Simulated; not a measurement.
# Li2GeH6: from a guess to a relaxed structure

The task: take a trial cell of Li2GeH6 to zero force and stress.

Computed with an electronic-structure code (DFT PBE, scalar-relativistic, plane waves, PAW, unless a step's input says otherwise).

### 1 The structure to begin with

Symmetry: P-3m1, No. 164, trigonal system. The conventional cell has a = 5.884 Å, b = 5.884 Å, c = 4.942 Å, α = 90.00°, β = 90.00°, γ = 120.00°. Li (site symmetry 3m) has 12 H at 2.94 to 3.00 Å as nearest neighbours. Ge (site symmetry -3m) has 6 H at 2.10 Å as nearest neighbours. H (site symmetry m) has 1 Ge at 2.10 Å and 4 Li at 2.94 to 3.00 Å as nearest neighbours.

As a file:

```xyz
9
Lattice="5.8836 0.0000 0.0000 -2.9418 5.0953 0.0000 0.0000 0.0000 4.9422" Properties=species:S:1:pos:R:3 pbc="T T T"
Li    0.0000    3.3969    3.7066
Li    2.9418    1.6984    1.2355
Ge    0.0000    0.0000    0.0000
H     2.9418    3.3969    3.7066
H     1.4709    0.8492    3.7066
H     4.4127    0.8492    3.7066
H     0.0000    1.6984    1.2355
H     1.4709    4.2461    1.2355
H    -1.4709    4.2461    1.2355
```

The cell is invented: perovskite family, AX3 layers stacked AB|A (P-3m1, No. 164). Lengths come from tabulated atomic sizes and are only a guess.

### 2 A first look at the guess

Input file input.yaml:

```yaml
crystal:
  lattice:
    - [5.88357, 0.0, 0.0]
    - [-2.941785, 5.09532108, 0.0]
    - [0.0, 0.0, 4.9421988]
  atoms:
    - { symbol: Li, position: [0.33333333, 0.66666667, 0.75] }
    - { symbol: Li, position: [0.66666667, 0.33333333, 0.25] }
    - { symbol: Ge, position: [0.0, 0.0, 0.0] }
    - { symbol: H, position: [0.83333333, 0.66666667, 0.75] }
    - { symbol: H, position: [0.33333333, 0.16666667, 0.75] }
    - { symbol: H, position: [0.83333333, 0.16666667, 0.75] }
    - { symbol: H, position: [0.16666667, 0.33333333, 0.25] }
    - { symbol: H, position: [0.66666667, 0.83333333, 0.25] }
    - { symbol: H, position: [0.16666667, 0.83333333, 0.25] }
basis:
  ecutwfc: 420
kpoints:
  mp_grid: { grid: [3, 3, 4] }
hamiltonian:
  xc: pbe
scf:
  occupations: { method: gaussian, width: 0.1 }
  lower_state_search: "off"
output:
  forces: true
  stress: true
  eigenvalues: true
```

The run is started by

```console
> dft run input.yaml --threads 1 --pin off --max-ram 2048MiB --backend cpu --events-out ev --progress --plain --runs-dir out
```

The program printed, cut to the lines that bear on the results:

```text
[...]
SCF converged after 7 iterations
Free energy (F): -4794.471789 eV
[...]
E sigma→0 (E₀):  -4794.466867 eV
Entropy (-TS):   -0.009844 eV (-1.094 meV/atom)
Fermi energy:    -0.502811 eV
[...]
--- Forces (eV/Å), atoms counted from 1 ---
  atom   1  Li     0.00000000     0.00000000    -0.00622709
  atom   2  Li     0.00000000    -0.00000000     0.00622709
  atom   3  Ge    -0.00000000     0.00000000     0.00000000
  atom   4  H      0.00000000     0.93900914     0.83965855
  atom   5  H     -0.81320577    -0.46950457     0.83965855
  atom   6  H      0.81320577    -0.46950457     0.83965855
  atom   7  H     -0.00000000    -0.93900914    -0.83965855
  atom   8  H      0.81320577     0.46950457    -0.83965855
[...]
--- Stress (GPa, compression-positive) ---
      -10.405964       0.000000      -0.000000
        0.000000     -10.405964       0.000000
       -0.000000       0.000000     -10.793641
  P = ⅓ Tr σ = -10.5352 GPa (-105.352 kbar)
--- Band table (eV; the first three rows and the last of 10) ---
  k-point 0: bands = ["-48.1786", "-48.1784", "-24.9520", "-24.9520", "-24.9444", "-24.9444", "-24.9428", "-8.6079", "-3.1196", "-3.1196", "-2.8992", "-1.6834", "-0.8144", "-0.8144", "3.0086", "3.1628", "3.7178", "3.7178", "4.6196", "4.6196", "6.0768"]
[...]
```

Wall time 1.4 s (1 thread of Intel Xeon 6975P-C (Granite Rapids), shared host); peak memory 0.39 GiB.

Read-out: pressure -10.5 GPa, largest force 1.26 eV/Å, gap on this mesh none (metal). A cheap, loose relaxation comes first.

### 3 Rough relaxation on the coarse mesh

Edit input.yaml of step 2 so:

```diff
@@ -28 +28,6 @@
   eigenvalues: true
+relax:
+  adjacent_minimum: "off"
+  f_tol: 0.04
+  max_steps: 70
+  cell: { stress_tol: 0.4 }
```

The run is started by

```console
> dft run input.yaml --threads 1 --pin off --max-ram 2048MiB --backend cpu --events-out ev --progress --plain --runs-dir out
```

The program printed:

```text
Warning: RAYON_NUM_THREADS=1 ignored (pool sized by the plan → 1); use --threads N
Engine: dft, x86_64-unknown-linux-gnu
Pseudopotentials: kind: paw
Pseudopotential: Li, paw, valence charge 3, recommended cutoff 420 eV (normal), Li.paw
Pseudopotential: Ge, paw, valence charge 14, recommended cutoff 420 eV (normal), Ge.paw
Pseudopotential: H, paw, valence charge 1, recommended cutoff 420 eV (normal), H.paw
Functional definition: PBE
  parameter kappa = 0.804
  parameter beta = 0.06672455060314922
  exchange = pbe_x(kappa = kappa, mu = beta*pi^2/3)
  correlation = pbe_c(beta = beta)
Crystal: 9 atoms, lattice volume = 148.161 Å³
Basis set: ecut = 420 eV, 2861 PW (Γ), exchange–correlation on 80×80×72 points (8 copies of the dense FFT grid, shifted against one another)
Bands: 22, of which v1, the nominal top of the filled ones, is band 13 counted from 1 (12 counted from 0)
Symmetry: 12 space group operations
Space group: P-3m1 (ITA 164), of the structure as read, at distance tolerance 5.3e-5 Å
k-points: 10 of 36
Non-local potential: Li, projectors of the file, l = 0: 3, l = 1: 2, l = 2: 1
Non-local potential: Ge, projectors of the file, l = 0: 2, l = 1: 2, l = 2: 3, l = 3: 1
Non-local potential: H, projectors of the file, l = 0: 2, l = 1: 1
PAW form: soft (Blöchl's): semilocal exchange-correlation on the pseudo side does not see the compensation charge
PAW one-centre angular grid: Li, 110 points (default); XC on 64 Gauss nodes
PAW one-centre angular grid: Ge, 590 points (default); XC on 64 Gauss nodes
PAW one-centre angular grid: H, 110 points (default); XC on 64 Gauss nodes
Initial density: superposition of atomic densities (neutral atoms: chi_scale 0, normalization atom), corrected by the library's trained network
Initial wavefunctions: pseudopotential atomic-orbital guess
Functional: x = pbe(κ = 0.804, μ = 0.2195149727645171), c = pbe(β = 0.06672455060314922)
SCF iter   1: F=—  HF=-4794.487191 eV  |F-HF|=—  |Δ(HF+E_count)|=         —  Δρ=5.11e-3  dr2=5.73e-2  ethr=1.77e-3  ⟨swp⟩=6.0  Hψ=1018  notcnv=0  defer=10
preconditioner: auto → Resta (q_TF=auto, 2.041 Å⁻¹)  ε∞=3.0  [insulator: Δε(μ)=0.265 eV  Ē_g=7.521 eV  σ=0.100 eV  W_gap=0.50  n_scr=20 (ndim 8)  ℏωp=10.6 eV  f_vac=0.000  D(μ)=1.90/eV (n_scr^D=8)  ε∞_Penn≈3.0]
SCF iter   2: F=—  HF=-4794.473133 eV  |F-HF|=—  |Δ(HF+E_count)|=   1.41e-2  Δρ=2.43e-3  dr2=9.73e-3  ethr=2.20e-4  ⟨swp⟩=1.1  Hψ=302  notcnv=0  defer=14
SCF iter   3: F=—  HF=-4794.471686 eV  |F-HF|=—  |Δ(HF+E_count)|=   1.45e-3  Δρ=3.47e-4  dr2=2.30e-4  ethr=3.74e-5  ⟨swp⟩=2.2  Hψ=251  notcnv=0  defer=14
SCF iter   4: F=—  HF=-4794.471769 eV  |F-HF|=—  |Δ(HF+E_count)|=   8.36e-5  Δρ=1.60e-4  dr2=5.84e-5  ethr=8.83e-7  ⟨swp⟩=2.2  Hψ=296  notcnv=0  defer=14
SCF iter   5: F=—  HF=-4794.471788 eV  |F-HF|=—  |Δ(HF+E_count)|=   1.84e-5  Δρ=2.98e-5  dr2=3.63e-6  ethr=2.25e-7  ⟨swp⟩=2.3  Hψ=274  notcnv=0  defer=14
SCF iter   6: F=—  HF=-4794.471789 eV  |F-HF|=—  |Δ(HF+E_count)|=   1.30e-6  Δρ=6.68e-6  dr2=1.53e-7  ethr=1.40e-8  ⟨swp⟩=2.0  Hψ=307  notcnv=0  defer=14
SCF iter   7: F=-4794.471789 eV  HF=-4794.471789 eV  |F-HF|=3.05e-9  |Δ(HF+E_count)|=   2.85e-9  Δρ=1.50e-6  dr2=7.36e-9  ethr=3.85e-10  ⟨swp⟩=8.5  Hψ=1013  notcnv=0
SCF 1 converged in 7 iterations: F = -4794.471789 eV  dr2 = 7.36e-9
relax step   1: F+E_penalty+E_count = -4794.47178919 eV  Δ(F+E_penalty+E_count) = +0.000e0 eV  max|allowed force component| = 9.390e-1 eV/Å  Δτ_max = 0.0000 Å  P = -10.535 GPa  Ω = 148.161 Å³  (7 SCF iters, dr2 threshold 1.00e-7 eV, accepted)
Crystal: 9 atoms, lattice volume = 128.304 Å³
Basis set: ecut = 420 eV, 2511 PW (Γ), exchange–correlation on 80×80×72 points (8 copies of the dense FFT grid, shifted against one another)
Initial density: handed on by an earlier stage of this run
Initial wavefunctions: those handed on with the density
iter 1 solved again at ethr=1.29e-3 eV; its pass at ethr=3.10e-3 eV (dr2=3.35e-1 eV) is discarded
SCF iter   1: F=—  HF=-4796.785854 eV  |F-HF|=—  |Δ(HF+E_count)|=         —  Δρ=1.56e-2  dr2=3.37e-1  ethr=1.29e-3  ⟨swp⟩=1.4  Hψ=1243  notcnv=0
preconditioner: auto → Resta (q_TF=auto, 2.091 Å⁻¹)  ε∞=2.7  [insulator: Δε(μ)=0.368 eV  Ē_g=8.724 eV  σ=0.100 eV  W_gap=0.83  n_scr=20 (ndim 8)  ℏωp=11.4 eV  f_vac=0.000  D(μ)=1.18/eV (n_scr^D=0)  ε∞_Penn≈2.7]
SCF iter   2: F=—  HF=-4796.709728 eV  |F-HF|=—  |Δ(HF+E_count)|=   7.61e-2  Δρ=7.49e-3  dr2=7.69e-2  ethr=1.29e-3  ⟨swp⟩=2.0  Hψ=297  notcnv=0
SCF iter   3: F=—  HF=-4796.690886 eV  |F-HF|=—  |Δ(HF+E_count)|=   1.88e-2  Δρ=6.59e-4  dr2=2.42e-4  ethr=2.96e-4  ⟨swp⟩=2.0  Hψ=340  notcnv=0
SCF iter   4: F=—  HF=-4796.691278 eV  |F-HF|=—  |Δ(HF+E_count)|=   3.92e-4  Δρ=2.24e-4  dr2=7.52e-5  ethr=9.30e-7  ⟨swp⟩=2.0  Hψ=339  notcnv=0  defer=1
SCF iter   5: F=—  HF=-4796.691271 eV  |F-HF|=—  |Δ(HF+E_count)|=   6.83e-6  Δρ=7.03e-5  dr2=1.41e-5  ethr=2.89e-7  ⟨swp⟩=2.0  Hψ=327  notcnv=0  defer=1
SCF iter   6: F=-4796.691279 eV  HF=-4796.691279 eV  |F-HF|=2.03e-7  |Δ(HF+E_count)|=   7.38e-6  Δρ=2.57e-5  dr2=6.69e-7  ethr=3.46e-9  ⟨swp⟩=4.4  Hψ=991  notcnv=0
SCF 2 converged in 6 iterations: F = -4796.691279 eV  dr2 = 6.69e-7
relax step   2: F+E_penalty+E_count = -4796.69127884 eV  Δ(F+E_penalty+E_count) = -2.219e0 eV  max|allowed force component| = 6.096e-1 eV/Å  Δτ_max = 0.1529 Å  P = -8.725 GPa  Ω = 128.304 Å³  energy of the carried Pulay correction = +8.875e-3 eV  (6 SCF iters, dr2 threshold 9.00e-7 eV, accepted)
Crystal: 9 atoms, lattice volume = 110.659 Å³
Basis set: ecut = 420 eV, 2181 PW (Γ), exchange–correlation on 80×80×72 points (8 copies of the dense FFT grid, shifted against one another)
iter 1 solved again at ethr=1.04e-3 eV; its pass at ethr=3.10e-3 eV (dr2=2.71e-1 eV) is discarded
SCF iter   1: F=—  HF=-4797.628948 eV  |F-HF|=—  |Δ(HF+E_count)|=         —  Δρ=1.53e-2  dr2=2.72e-1  ethr=1.04e-3  ⟨swp⟩=1.3  Hψ=1270  notcnv=0
preconditioner: auto → Resta (q_TF=auto, 2.143 Å⁻¹)  ε∞=2.6  [insulator: Δε(μ)=0.714 eV  Ē_g=9.714 eV  σ=0.100 eV  W_gap=0.82  n_scr=20 (ndim 8)  ℏωp=12.2 eV  f_vac=0.000  D(μ)=1.24/eV (n_scr^D=8)  ε∞_Penn≈2.6]
SCF iter   2: F=—  HF=-4797.566649 eV  |F-HF|=—  |Δ(HF+E_count)|=   6.23e-2  Δρ=6.81e-3  dr2=4.95e-2  ethr=1.04e-3  ⟨swp⟩=2.2  Hψ=311  notcnv=0
SCF iter   3: F=—  HF=-4797.555601 eV  |F-HF|=—  |Δ(HF+E_count)|=   1.10e-2  Δρ=8.34e-4  dr2=4.62e-4  ethr=1.90e-4  ⟨swp⟩=2.0  Hψ=265  notcnv=0
SCF iter   4: F=—  HF=-4797.555572 eV  |F-HF|=—  |Δ(HF+E_count)|=   2.87e-5  Δρ=3.48e-4  dr2=1.26e-4  ethr=1.78e-6  ⟨swp⟩=2.0  Hψ=334  notcnv=0
SCF iter   5: F=—  HF=-4797.555736 eV  |F-HF|=—  |Δ(HF+E_count)|=   1.64e-4  Δρ=6.74e-5  dr2=6.41e-6  ethr=4.83e-7  ⟨swp⟩=2.0  Hψ=276  notcnv=0
SCF iter   6: F=-4797.555746 eV  HF=-4797.555746 eV  |F-HF|=1.92e-7  |Δ(HF+E_count)|=   9.70e-6  Δρ=1.96e-5  dr2=6.52e-7  ethr=3.46e-9  ⟨swp⟩=6.9  Hψ=1001  notcnv=0
SCF 3 converged in 6 iterations: F = -4797.555746 eV  dr2 = 6.52e-7
relax step   3: F+E_penalty+E_count = -4797.55574586 eV  Δ(F+E_penalty+E_count) = -8.645e-1 eV  max|allowed force component| = 4.085e-1 eV/Å  Δτ_max = 0.0968 Å  P = -3.100 GPa  Ω = 110.659 Å³  energy of the carried Pulay correction = +1.791e-2 eV  (6 SCF iters, dr2 threshold 9.00e-7 eV, accepted)
[... 11 lines left out ...]
relax step   4: F+E_penalty+E_count = -4798.07977832 eV  Δ(F+E_penalty+E_count) = -5.240e-1 eV  max|allowed force component| = 2.115e-1 eV/Å  Δτ_max = 0.1138 Å  P = -2.947 GPa  Ω = 95.169 Å³  energy of the carried Pulay correction = +2.692e-2 eV  (6 SCF iters, dr2 threshold 9.00e-7 eV, accepted)
[... 11 lines left out ...]
relax step   5: F+E_penalty+E_count = -4798.37675534 eV  Δ(F+E_penalty+E_count) = -2.970e-1 eV  max|allowed force component| = 1.862e-1 eV/Å  Δτ_max = 0.0986 Å  P = -0.637 GPa  Ω = 81.068 Å³  energy of the carried Pulay correction = +3.617e-2 eV  (6 SCF iters, dr2 threshold 9.00e-7 eV, accepted)
[... 11 lines left out ...]
relax step   6: F+E_penalty+E_count = -4798.46613773 eV  Δ(F+E_penalty+E_count) = -8.938e-2 eV  max|allowed force component| = 1.058e-1 eV/Å  Δτ_max = 0.1498 Å  P = +0.643 GPa  Ω = 73.174 Å³  energy of the carried Pulay correction = +4.183e-2 eV  (6 SCF iters, dr2 threshold 9.00e-7 eV, accepted)
[... 10 lines left out ...]
relax step   7: F+E_penalty+E_count = -4798.49195355 eV  Δ(F+E_penalty+E_count) = -2.582e-2 eV  max|allowed force component| = 5.661e-2 eV/Å  Δτ_max = 0.1945 Å  P = +0.462 GPa  Ω = 73.138 Å³  energy of the carried Pulay correction = +4.186e-2 eV  (6 SCF iters, dr2 threshold 9.00e-7 eV, accepted)
[... 10 lines left out ...]
relax step   8: F+E_penalty+E_count = -4798.50916036 eV  Δ(F+E_penalty+E_count) = -1.721e-2 eV  max|allowed force component| = 4.532e-2 eV/Å  Δτ_max = 0.1917 Å  P = -0.179 GPa  Ω = 75.623 Å³  energy of the carried Pulay correction = +4.004e-2 eV  (5 SCF iters, dr2 threshold 9.00e-7 eV, accepted)
[... 9 lines left out ...]
relax step   9: F+E_penalty+E_count = -4798.50952009 eV  Δ(F+E_penalty+E_count) = -3.597e-4 eV  max|allowed force component| = 1.988e-2 eV/Å  Δτ_max = 0.0166 Å  P = -0.015 GPa  Ω = 75.892 Å³  energy of the carried Pulay correction = +3.984e-2 eV  (5 SCF iters, dr2 threshold 1.28e-7 eV, accepted)
Basis set: ecut = 420 eV, 1471 PW (Γ), exchange–correlation on 64×64×54 points (8 copies of the dense FFT grid, shifted against one another)
Initial wavefunctions: pseudopotential atomic-orbital guess (no wavefunctions were taken with the density)
iter 1 solved again at ethr=1.48e-7 eV; its pass at ethr=3.10e-3 eV (dr2=3.84e-5 eV) is discarded
SCF iter   1: F=—  HF=-4798.496305 eV  |F-HF|=—  |Δ(HF+E_count)|=         —  Δρ=6.79e-4  dr2=3.26e-5  ethr=1.48e-7  ⟨swp⟩=2.5  Hψ=1519  notcnv=0
preconditioner: auto → Resta (q_TF=auto, 2.282 Å⁻¹)  ε∞=2.8  [insulator: Δε(μ)=0.308 eV  Ē_g=11.071 eV  σ=0.100 eV  W_gap=0.83  n_scr=20 (ndim 8)  ℏωp=14.8 eV  f_vac=0.000  D(μ)=1.18/eV (n_scr^D=8)  ε∞_Penn≈2.8]
SCF iter   2: F=—  HF=-4798.496537 eV  |F-HF|=—  |Δ(HF+E_count)|=   2.32e-4  Δρ=3.62e-4  dr2=1.19e-5  ethr=1.25e-7  ⟨swp⟩=2.0  Hψ=331  notcnv=0
SCF iter   3: F=—  HF=-4798.496618 eV  |F-HF|=—  |Δ(HF+E_count)|=   8.11e-5  Δρ=7.62e-5  dr2=4.95e-7  ethr=4.56e-8  ⟨swp⟩=2.0  Hψ=281  notcnv=0
SCF iter   4: F=—  HF=-4798.496618 eV  |F-HF|=—  |Δ(HF+E_count)|=   1.65e-7  Δρ=4.95e-6  dr2=1.18e-8  ethr=1.90e-9  ⟨swp⟩=2.0  Hψ=332  notcnv=0
SCF iter   5: F=-4798.496618 eV  HF=-4798.496618 eV  |F-HF|=1.85e-10  |Δ(HF+E_count)|=   1.34e-8  Δρ=8.10e-7  dr2=1.80e-10  ethr=2.22e-11  ⟨swp⟩=4.0  Hψ=581  notcnv=0
SCF 10 converged in 5 iterations: F = -4798.496618 eV  dr2 = 1.80e-10
relax step  10: F+E_penalty+E_count = -4798.49661755 eV  Δ(F+E_penalty+E_count) = +1.290e-2 eV  max|allowed force component| = 1.988e-2 eV/Å  Δτ_max = 0.0000 Å  P = -0.125 GPa  Ω = 75.892 Å³  stress off target by 2.85e-1 GPa  SCF on the basis re-selected at this cell (its energy is not comparable with the rows above)  (5 SCF iters)
basis re-selected at this cell: Δ(F+E_penalty+E_count) = +1.290e-2 eV, ΔP = -0.109 GPa vs the last step (what re-selecting the basis moved, of the pressure what is left beyond the Pulay correction that the steps carried, after the strain that the cell walked since its last selection, with what the two solves' SCF thresholds leave and, on support functions, any second-order correction that the steps lacked; it is no measure of the basis error at this ecutwfc). The dense FFT grid was sized anew with the basis: this SCF ran on 32×32×27 points, the steps before it on 40×40×36, so part of this shift can come from that change (see relax.cell in the input reference). This SCF's stress stands 2.85e-1 GPa from its target on what of the cell is left free (relax.cell.stress_tol is 4.00e-1 GPa) and its largest allowed force component is 1.99e-2 eV/Å (relax.f_tol is 4.00e-2 eV/Å): within both
SCF converged after 5 iterations
Free energy (F): -4798.496618 eV
Harris-Foulkes:  -4798.496618 eV  (|F-HF|=1.85e-10)
Internal energy: -4798.490716 eV  (E = F + TS)
E sigma→0 (E₀):  -4798.493667 eV
Entropy (-TS):   -0.005902 eV (-0.656 meV/atom)
Fermi energy:    3.593543 eV
--- Per-component energies (eV) ---
  E_band       = -400.763655
  E_kinetic    = 237.072053
  E_local      = -3166.741254  (includes V_loc(G=0)·N_el)
  E_nonlocal   = 364.126802
  E_hartree    = 1337.772820
  E_xc         = -150.886523
  E_vxc        = -162.111206  (∫ρ·V_xc dr)
  E_paw        = -2068.689361  (= ΣΔE_a)
  E_vpaw       = -348.649534  (= ΣTr[D̂ρ^β])
  E_aug_tail   = -0.006714  (compensation charges beyond the density's cutoff)
  E_ewald      = -1351.138538
  E_smearing   = -0.005902  (= −TS)
  E_closure    = -0.000000  (closes the sum)
  Σ components = -4798.496618   (vs F -4798.496618, Δ=0.00e0)
--- Forces (eV/Å), atoms counted from 1 ---
  atom   1  Li     0.00000000     0.00000000    -0.00558969
  atom   2  Li    -0.00000000    -0.00000000     0.00558969
  atom   3  Ge    -0.00000000     0.00000000     0.00000000
  atom   4  H     -0.00000000    -0.01988210     0.00943576
  atom   5  H      0.01721840     0.00994105     0.00943576
  atom   6  H     -0.01721840     0.00994105     0.00943576
  atom   7  H      0.00000000     0.01988210    -0.00943576
  atom   8  H     -0.01721840    -0.00994105    -0.00943576
  atom   9  H      0.01721840    -0.00994105    -0.00943576
  max |Σ_I F_I| component: 5.20e-18 eV/Å
--- Stress (GPa, compression-positive) ---
       -0.044638       0.000000      -0.000000
        0.000000      -0.044638       0.000000
       -0.000000       0.000000      -0.285234
  P = ⅓ Tr σ = -0.1248 GPa (-1.248 kbar)
--- Band table (eV; the first three rows and the last of 10) ---
  k-point 0: bands = ["-43.3188", "-43.3060", "-21.0741", "-21.0741", "-21.0195", "-21.0195", "-21.0135", "-7.8210", "-1.0789", "-1.0789", "-0.6790", "2.5535", "2.5535", "2.8906", "6.9628", "8.0388", "8.5382", "8.5382", "11.4287", "11.4287", "12.0482", "12.7341"]
  k-point 1: bands = ["-43.3185", "-43.3061", "-21.0749", "-21.0749", "-21.0198", "-21.0198", "-21.0107", "-7.4635", "-2.2528", "-0.7126", "-0.7126", "2.4920", "2.4920", "3.8332", "7.0167", "7.0167", "7.3765", "8.5195", "9.8261", "9.8261", "11.3963", "13.8485"]
  k-point 2: bands = ["-43.3181", "-43.3062", "-21.0758", "-21.0758", "-21.0200", "-21.0200", "-21.0080", "-6.9583", "-3.5432", "-0.1927", "-0.1927", "2.1474", "2.1474", "4.5230", "6.5787", "6.6850", "6.6850", "8.0465", "8.0465", "10.1644", "10.9866", "15.2078"]
  k-point 9: bands = ["-43.3121", "-43.3121", "-21.0760", "-21.0760", "-21.0197", "-21.0197", "-21.0075", "-6.3397", "-2.4708", "-1.9474", "-1.9474", "0.5882", "0.5882", "7.8888", "7.8888", "9.2312", "9.2312", "9.3087", "9.3111", "13.0357", "13.0357", "13.1374"]
--- Relaxed structure (9 steps of the walk, 9 accepted, 1 SCFs on fresh bases) ---
  F+E_penalty+E_count = -4798.49661755 eV   max|allowed force component| = 1.988e-2 eV/Å   (the final SCF, on the basis selected at the relaxed cell)
  cell:  # Å, volume = 75.8920 Å³
    - [4.710770049626398, -6.852575428096406e-33, -3.019358145833118e-16]
    - [-2.355385024813199, 4.079646534363343, 1.509679072916559e-16]
    - [-2.5362608437302914e-16, -5.7561633623935946e-33, 3.948949775171585]
  atoms:
    - { symbol: Li, position: [0.3333333333333333, 0.6666666666666666, 0.6508874608664842] }
    - { symbol: Li, position: [0.6666666666666666, 0.3333333333333333, 0.3491125391335159] }
    - { symbol: Ge, position: [8.152954719962809e-19, 1.8914122365062049e-19, 1.326008941229682e-18] }
    - { symbol: H, position: [0.8305753718431694, 0.6611507436863389, 0.7510777507112453] }
    - { symbol: H, position: [0.33884925631366103, 0.16942462815683054, 0.7510777507112453] }
    - { symbol: H, position: [0.8305753718431693, 0.16942462815683054, 0.7510777507112453] }
    - { symbol: H, position: [0.16942462815683054, 0.3388492563136611, 0.24892224928875478] }
    - { symbol: H, position: [0.6611507436863392, 0.8305753718431699, 0.24892224928875478] }
    - { symbol: H, position: [0.16942462815683065, 0.8305753718431699, 0.24892224928875478] }
```

Wall time 12 s (1 thread of Intel Xeon 6975P-C (Granite Rapids), shared host); peak memory 0.42 GiB.

The steps of the relaxation:

```
step  energy from step 1 (eV/cell)  largest force component (eV/Å)  pressure (GPa)  volume (Å³)
   1                        0.0000                          0.9390          -10.54       148.16
   2                       -2.2195                          0.6096           -8.72       128.30
   3                       -3.0840                          0.4085           -3.10       110.66
   4                       -3.6080                          0.2115           -2.95        95.17
   5                       -3.9050                          0.1862           -0.64        81.07
   6                       -3.9943                          0.1058            0.64        73.17
   7                       -4.0202                          0.0566            0.46        73.14
   8                       -4.0374                          0.0453           -0.18        75.62
   9                       -4.0377                          0.0199           -0.02        75.89
  10                       -4.0248                          0.0199           -0.12        75.89
```

Step 1 is the start. Step 10 repeats the geometry before it on a plane-wave basis chosen anew for that cell, so its energy need not be comparable with the rows above.

|  | before | after | change |
| --- | --- | --- | --- |
| a (Å) | 5.884 | 4.711 | -19.9 % |
| b (Å) | 5.884 | 4.711 | -19.9 % |
| c (Å) | 4.942 | 3.949 | -20.1 % |
| volume (Å³/atom) | 16.46 | 8.43 | -48.8 % |
| shortest distance (Å) | 2.100 | 1.696 | -19.2 % |
| space group (0.01 Å) | P-3m1 | P-3m1 | same |

Forces and stress were held to the start's 12 operations: a distortion of lower symmetry was not tested.

[end of part 1 of 2]
